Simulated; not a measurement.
# Be3Cd: from a guess to a relaxed structure, part 2 of 2

Where does this trial cell of Be3Cd go when cell and atoms are let free?

DFT PBE, scalar-relativistic, plane waves, PAW. Earlier steps stand in the parts before.

### 4 Final relaxation

The end of the coarse run is made exact in the group found at a tolerance of 0.06 Å and reduced to its primitive cell.

input.yaml reads:

```yaml
crystal:
  lattice:
    - [-2.4241036899, 2.4241036899, 2.4241036899]
    - [2.4241036899, -2.4241036899, 2.4241036899]
    - [2.4241036899, 2.4241036899, -2.4241036899]
  atoms:
    - { symbol: Be, position: [0.0, 0.5, 0.5] }
    - { symbol: Be, position: [0.5, 0.0, 0.5] }
    - { symbol: Be, position: [0.5, 0.5, 0.0] }
    - { symbol: Cd, position: [0.0, 0.0, 0.0] }
basis:
  ecutwfc: 420
kpoints:
  mp_grid: { grid: [14, 14, 14] }
hamiltonian:
  xc: pbe
scf:
  occupations: { method: gaussian, width: 0.1 }
output:
  forces: true
  stress: true
  eigenvalues: true
relax:
  adjacent_minimum: "off"
  f_tol: 0.01
  max_steps: 80
  cell: { stress_tol: 0.05 }
```

Run with:

```bash
$ dft run input.yaml --threads 1 --pin off --max-ram 2048MiB --backend cpu --events-out ev --progress --plain --runs-dir out
```

Output:

```text
Warning: RAYON_NUM_THREADS=1 ignored (pool sized by the plan → 1); use --threads N
Engine: dft, aarch64-unknown-linux-gnu
Pseudopotentials: kind: paw
Pseudopotential: Be, paw, valence charge 2, recommended cutoff 420 eV (normal), Be.paw
Pseudopotential: Cd, paw, valence charge 20, recommended cutoff 420 eV (normal), Cd.paw
Functional definition: PBE
  parameter kappa = 0.804
  parameter beta = 0.06672455060314922
  exchange = pbe_x(kappa = kappa, mu = beta*pi^2/3)
  correlation = pbe_c(beta = beta)
Crystal: 4 atoms, lattice volume = 56.979 Å³
Basis set: ecut = 420 eV, 1061 PW (Γ), exchange–correlation on 60×60×60 points (8 copies of the dense FFT grid, shifted against one another)
Bands: 17, of which v1, the nominal top of the filled ones, is band 13 counted from 1 (12 counted from 0)
Symmetry: 48 space group operations
Space group: Im-3m (ITA 229), of the structure as read, at distance tolerance 3.8e-5 Å
k-points: 104 of 2744
Non-local potential: Be, projectors of the file, l = 0: 2, l = 1: 2, l = 2: 1
Non-local potential: Cd, projectors of the file, l = 0: 3, l = 1: 2, l = 2: 2, l = 3: 1
PAW form: soft (Blöchl's): semilocal exchange-correlation on the pseudo side does not see the compensation charge
PAW one-centre angular grid: Be, 110 points (default); XC on 64 Gauss nodes
PAW one-centre angular grid: Cd, 590 points (default); XC on 64 Gauss nodes
Initial density: superposition of atomic densities (neutral atoms: chi_scale 0, normalization atom), corrected by the library's trained network
Initial wavefunctions: pseudopotential atomic-orbital guess
Functional: x = pbe(κ = 0.804, μ = 0.2195149727645171), c = pbe(β = 0.06672455060314922)
SCF iter   1: F=—  HF=-8528.619989 eV  |F-HF|=—  |Δ(HF+E_count)|=         —  Δρ=1.65e-3  dr2=1.30e-3  ethr=1.77e-3  ⟨swp⟩=5.3  Hψ=8525  notcnv=0
preconditioner: auto → Kerker (q_TF=auto, 2.394 Å⁻¹)  [metal: Δε(μ)=0.023 eV  Ē_g=9.064 eV  σ=0.100 eV  W_gap=0.13  n_scr=12 (ndim 8)  ℏωp=20.9 eV  f_vac=0.000  D(μ)=1.64/eV (n_scr^D=12)]
SCF iter   2: F=—  HF=-8528.620228 eV  |F-HF|=—  |Δ(HF+E_count)|=   2.39e-4  Δρ=9.99e-4  dr2=4.95e-4  ethr=5.02e-6  ⟨swp⟩=1.9  Hψ=3351  notcnv=0
SCF iter   3: F=—  HF=-8528.620290 eV  |F-HF|=—  |Δ(HF+E_count)|=   6.20e-5  Δρ=1.67e-4  dr2=1.92e-5  ethr=1.90e-6  ⟨swp⟩=1.1  Hψ=1814  notcnv=0
SCF iter   4: F=—  HF=-8528.620260 eV  |F-HF|=—  |Δ(HF+E_count)|=   3.06e-5  Δρ=4.41e-5  dr2=8.92e-7  ethr=7.40e-8  ⟨swp⟩=1.6  Hψ=2132  notcnv=0
iter 5 did not close the SCF: its close was put off for the readings that it lacked (scf_convergence_deferred on its scf_iter line)
SCF iter   5: F=-8528.620260 eV  HF=-8528.620260 eV  |F-HF|=1.08e-8  |Δ(HF+E_count)|=   6.90e-8  Δρ=1.38e-5  dr2=8.10e-8  ethr=3.43e-9  ⟨swp⟩=2.8  Hψ=3097  notcnv=0
SCF iter   6: F=-8528.620260 eV  HF=-8528.620260 eV  |F-HF|=1.43e-9  |Δ(HF+E_count)|=   7.35e-9  Δρ=3.81e-6  dr2=6.18e-9  ethr=3.11e-10  ⟨swp⟩=2.1  Hψ=6981  notcnv=0
SCF 1 converged in 6 iterations: F = -8528.620260 eV  dr2 = 6.18e-9
relax step   1: F+E_penalty+E_count = -8528.62025958 eV  Δ(F+E_penalty+E_count) = +0.000e0 eV  max|allowed force component| = 1.069e-30 eV/Å  Δτ_max = 0.0000 Å  P = +0.379 GPa  Ω = 56.979 Å³  (6 SCF iters, dr2 threshold 1.00e-7 eV, accepted)
Crystal: 4 atoms, lattice volume = 57.330 Å³
Initial density: handed on by an earlier stage of this run
Initial wavefunctions: those handed on with the density
iter 1 solved again at ethr=7.85e-7 eV; its pass at ethr=3.10e-3 eV (dr2=2.04e-4 eV) is discarded
SCF iter   1: F=—  HF=-8528.620677 eV  |F-HF|=—  |Δ(HF+E_count)|=         —  Δρ=5.00e-4  dr2=2.77e-4  ethr=7.85e-7  ⟨swp⟩=2.1  Hψ=10463  notcnv=0
preconditioner: auto → Kerker (q_TF=auto, 2.391 Å⁻¹)  [metal: Δε(μ)=0.009 eV  Ē_g=9.065 eV  σ=0.100 eV  W_gap=0.05  n_scr=12 (ndim 8)  ℏωp=20.8 eV  f_vac=0.000  D(μ)=1.62/eV (n_scr^D=12)]
SCF iter   2: F=—  HF=-8528.620589 eV  |F-HF|=—  |Δ(HF+E_count)|=   8.78e-5  Δρ=2.19e-4  dr2=6.48e-5  ethr=7.85e-7  ⟨swp⟩=2.5  Hψ=2722  notcnv=0
SCF iter   3: F=—  HF=-8528.620566 eV  |F-HF|=—  |Δ(HF+E_count)|=   2.30e-5  Δρ=7.39e-5  dr2=7.23e-6  ethr=2.49e-7  ⟨swp⟩=2.4  Hψ=2351  notcnv=0
SCF iter   4: F=-8528.620564 eV  HF=-8528.620564 eV  |F-HF|=4.36e-8  |Δ(HF+E_count)|=   2.53e-6  Δρ=1.50e-5  dr2=9.41e-8  ethr=1.38e-9  ⟨swp⟩=3.2  Hψ=7242  notcnv=0
SCF 2 converged in 4 iterations: F = -8528.620564 eV  dr2 = 9.41e-8
relax step   2: F+E_penalty+E_count = -8528.62056371 eV  Δ(F+E_penalty+E_count) = -3.041e-4 eV  max|allowed force component| = 4.073e-31 eV/Å  Δτ_max = 0.0000 Å  P = -0.020 GPa  Ω = 57.330 Å³  energy of the carried Pulay correction = -8.738e-5 eV  (4 SCF iters, dr2 threshold 3.59e-7 eV, accepted)
Initial wavefunctions: pseudopotential atomic-orbital guess (no wavefunctions were taken with the density)
iter 1 solved again at ethr=1.86e-8 eV; its pass at ethr=3.10e-3 eV (dr2=4.82e-6 eV) is discarded
SCF iter   1: F=—  HF=-8528.620673 eV  |F-HF|=—  |Δ(HF+E_count)|=         —  Δρ=2.07e-5  dr2=1.25e-7  ethr=1.86e-8  ⟨swp⟩=3.0  Hψ=13371  notcnv=0
preconditioner: auto → Kerker (q_TF=auto, 2.391 Å⁻¹)  [metal: Δε(μ)=0.012 eV  Ē_g=9.051 eV  σ=0.100 eV  W_gap=0.07  n_scr=12 (ndim 8)  ℏωp=20.8 eV  f_vac=0.000  D(μ)=1.63/eV (n_scr^D=12)]
SCF iter   2: F=—  HF=-8528.620655 eV  |F-HF|=—  |Δ(HF+E_count)|=   1.82e-5  Δρ=8.93e-6  dr2=2.82e-8  ethr=4.79e-10  ⟨swp⟩=2.1  Hψ=2486  notcnv=0
SCF iter   3: F=—  HF=-8528.620655 eV  |F-HF|=—  |Δ(HF+E_count)|=  7.64e-11  Δρ=3.17e-6  dr2=5.63e-9  ethr=1.09e-10  ⟨swp⟩=1.0  Hψ=1768  notcnv=0
SCF iter   4: F=—  HF=-8528.620655 eV  |F-HF|=—  |Δ(HF+E_count)|=  7.06e-10  Δρ=4.71e-7  dr2=7.01e-11  ethr=2.16e-11  ⟨swp⟩=2.0  Hψ=2151  notcnv=0
SCF iter   5: F=-8528.620655 eV  HF=-8528.620655 eV  |F-HF|=1.82e-12  |Δ(HF+E_count)|=  1.27e-11  Δρ=8.01e-8  dr2=3.98e-12  ethr=1.00e-12  ⟨swp⟩=4.0  Hψ=5424  notcnv=0
SCF 3 converged in 5 iterations: F = -8528.620655 eV  dr2 = 3.98e-12
relax step   3: F+E_penalty+E_count = -8528.62065496 eV  Δ(F+E_penalty+E_count) = -9.125e-5 eV  max|allowed force component| = 1.010e-30 eV/Å  Δτ_max = 0.0000 Å  P = -0.019 GPa  Ω = 57.330 Å³  stress off target by 1.94e-2 GPa  SCF on the basis re-selected at this cell (its energy is not comparable with the rows above)  (5 SCF iters)
basis re-selected at this cell: Δ(F+E_penalty+E_count) = -9.125e-5 eV, ΔP = +0.000 GPa vs the last step (what re-selecting the basis moved, of the pressure what is left beyond the Pulay correction that the steps carried, after the strain that the cell walked since its last selection, with what the two solves' SCF thresholds leave and, on support functions, any second-order correction that the steps lacked; it is no measure of the basis error at this ecutwfc). This SCF's stress stands 1.94e-2 GPa from its target on what of the cell is left free (relax.cell.stress_tol is 5.00e-2 GPa) and its largest allowed force component is 1.01e-30 eV/Å (relax.f_tol is 1.00e-2 eV/Å): within both
SCF converged after 5 iterations
Free energy (F): -8528.620655 eV
Harris-Foulkes:  -8528.620655 eV  (|F-HF|=1.82e-12)
Internal energy: -8528.612519 eV  (E = F + TS)
E sigma→0 (E₀):  -8528.616587 eV
Entropy (-TS):   -0.008136 eV (-2.034 meV/atom)
Fermi energy:    8.278865 eV
--- Per-component energies (eV) ---
  E_band       = -494.805694
  E_kinetic    = 554.871544
  E_local      = -4024.874964  (includes V_loc(G=0)·N_el)
  E_nonlocal   = 45.777821
  E_hartree    = 1873.875282
  E_xc         = -231.978195
  E_vxc        = -278.895675  (∫ρ·V_xc dr)
  E_paw        = -4258.763976  (= ΣΔE_a)
  E_vpaw       = -539.435083  (= ΣTr[D̂ρ^β])
  E_aug_tail   = 0.000012  (compensation charges beyond the density's cutoff)
  E_ewald      = -2487.520043
  E_smearing   = -0.008136  (= −TS)
  E_closure    = -0.000000  (closes the sum)
  Σ components = -8528.620655   (vs F -8528.620655, Δ=0.00e0)
--- Forces (eV/Å), atoms counted from 1 ---
  atom   1  Be     0.00000000    -0.00000000    -0.00000000
  atom   2  Be     0.00000000     0.00000000    -0.00000000
  atom   3  Be     0.00000000    -0.00000000    -0.00000000
  atom   4  Cd    -0.00000000     0.00000000     0.00000000
  max |Σ_I F_I| component: 2.31e-31 eV/Å
--- Stress (GPa, compression-positive) ---
       -0.019441       0.000000      -0.000000
       -0.000000      -0.019441       0.000000
       -0.000000       0.000000      -0.019441
  P = ⅓ Tr σ = -0.0194 GPa (-0.194 kbar)
--- Band table (eV; the first three rows and the last of 104) ---
  k-point 0: bands = ["-94.8512", "-55.8909", "-55.8909", "-55.8909", "-0.9309", "-0.9309", "-0.7504", "-0.7504", "-0.7504", "-0.6115", "8.5461", "8.5461", "8.5461", "9.5044", "9.5044", "9.5044", "13.0633"]
  k-point 1: bands = ["-94.8512", "-55.8910", "-55.8910", "-55.8909", "-0.9368", "-0.9357", "-0.7552", "-0.7523", "-0.7430", "-0.5514", "8.3565", "8.5067", "8.5627", "9.2096", "9.3985", "9.5047", "13.1851"]
  k-point 2: bands = ["-94.8512", "-55.8910", "-55.8910", "-55.8909", "-0.9552", "-0.9488", "-0.7687", "-0.7598", "-0.7219", "-0.3664", "7.6083", "8.4031", "8.5651", "8.8768", "9.1274", "9.5785", "13.4636"]
  k-point 103: bands = ["-94.8512", "-55.8912", "-55.8912", "-55.8912", "-1.1902", "-1.1902", "-0.6092", "-0.6092", "-0.6092", "4.6849", "4.6849", "4.6849", "5.4445", "6.7122", "6.7122", "12.7903", "12.7903"]
--- Relaxed structure (2 steps of the walk, 2 accepted, 1 SCFs on fresh bases) ---
  F+E_penalty+E_count = -8528.62065496 eV   max|allowed force component| = 1.010e-30 eV/Å   (the final SCF, on the basis selected at the relaxed cell)
  cell:  # Å, volume = 57.3299 Å³
    - [-2.429071810409532, 2.429071810409532, 2.429071810409532]
    - [2.429071810409532, -2.429071810409532, 2.429071810409532]
    - [2.429071810409532, 2.429071810409532, -2.429071810409532]
  atoms:
    - { symbol: Be, position: [-8.703952852669384e-35, 0.5, 0.5] }
    - { symbol: Be, position: [0.5, 1.1605432109949388e-34, 0.5] }
    - { symbol: Be, position: [0.5, 0.5, 4.511437315015911e-35] }
    - { symbol: Cd, position: [3.2327944708525223e-38, 9.067988490741326e-37, 8.22746192831967e-37] }
```

Run time: 25 s. Hardware: 1 thread of Arm Neoverse N1, shared host; peak memory 0.38 GiB.

Step by step:

```
step  E - E(step 1) (eV/cell)  largest force component (eV/Å)  pressure (GPa)  volume (Å³)
   1                   0.0000                          0.0000            0.38        56.98
   2                  -0.0003                          0.0000           -0.02        57.33
   3                  -0.0004                          0.0000           -0.02        57.33
```

Step 1 is the start. Step 3 repeats the geometry before it on a plane-wave basis chosen anew for that cell, so its energy need not be comparable with the rows above.

Lengths and angles in the start's conventional setting:

|  | before | after | change |
| --- | --- | --- | --- |
| a (Å) | 4.848 | 4.858 | +0.2 % |
| b (Å) | 4.848 | 4.858 | +0.2 % |
| c (Å) | 4.848 | 4.858 | +0.2 % |
| volume (Å³/atom) | 14.24 | 14.33 | +0.6 % |
| shortest distance (Å) | 2.424 | 2.429 | +0.2 % |
| space group (0.01 Å) | Im-3m | Im-3m | same |

The run keeps the 48 symmetry operations of the start, so it could not have lowered the symmetry.

### 5 What came out

This closing draws on all 2 parts. Changes of volume or cell count from the first structure of part 1.

| quantity | value |
| --- | --- |
| symmetry at the end (tolerance 0.05 Å) | space group Im-3m (No. 229) |
| conventional cell | a = 4.858 Å, b = 4.858 Å, c = 4.858 Å, α = 90.00°, β = 90.00°, γ = 90.00° |
| volume | 14.33 Å³/atom |
| energy over the elements | +1.03 eV/atom |
| gap on the mesh | none (metal) |

**Reading.** The space group Im-3m (No. 229) is kept, and the volume per atom grows by 4.9 % from the first guess. The formation energy is positive, so the separate elements lie lower. No finished test with a distortion of lower symmetry is shown, so the end may be a saddle point.
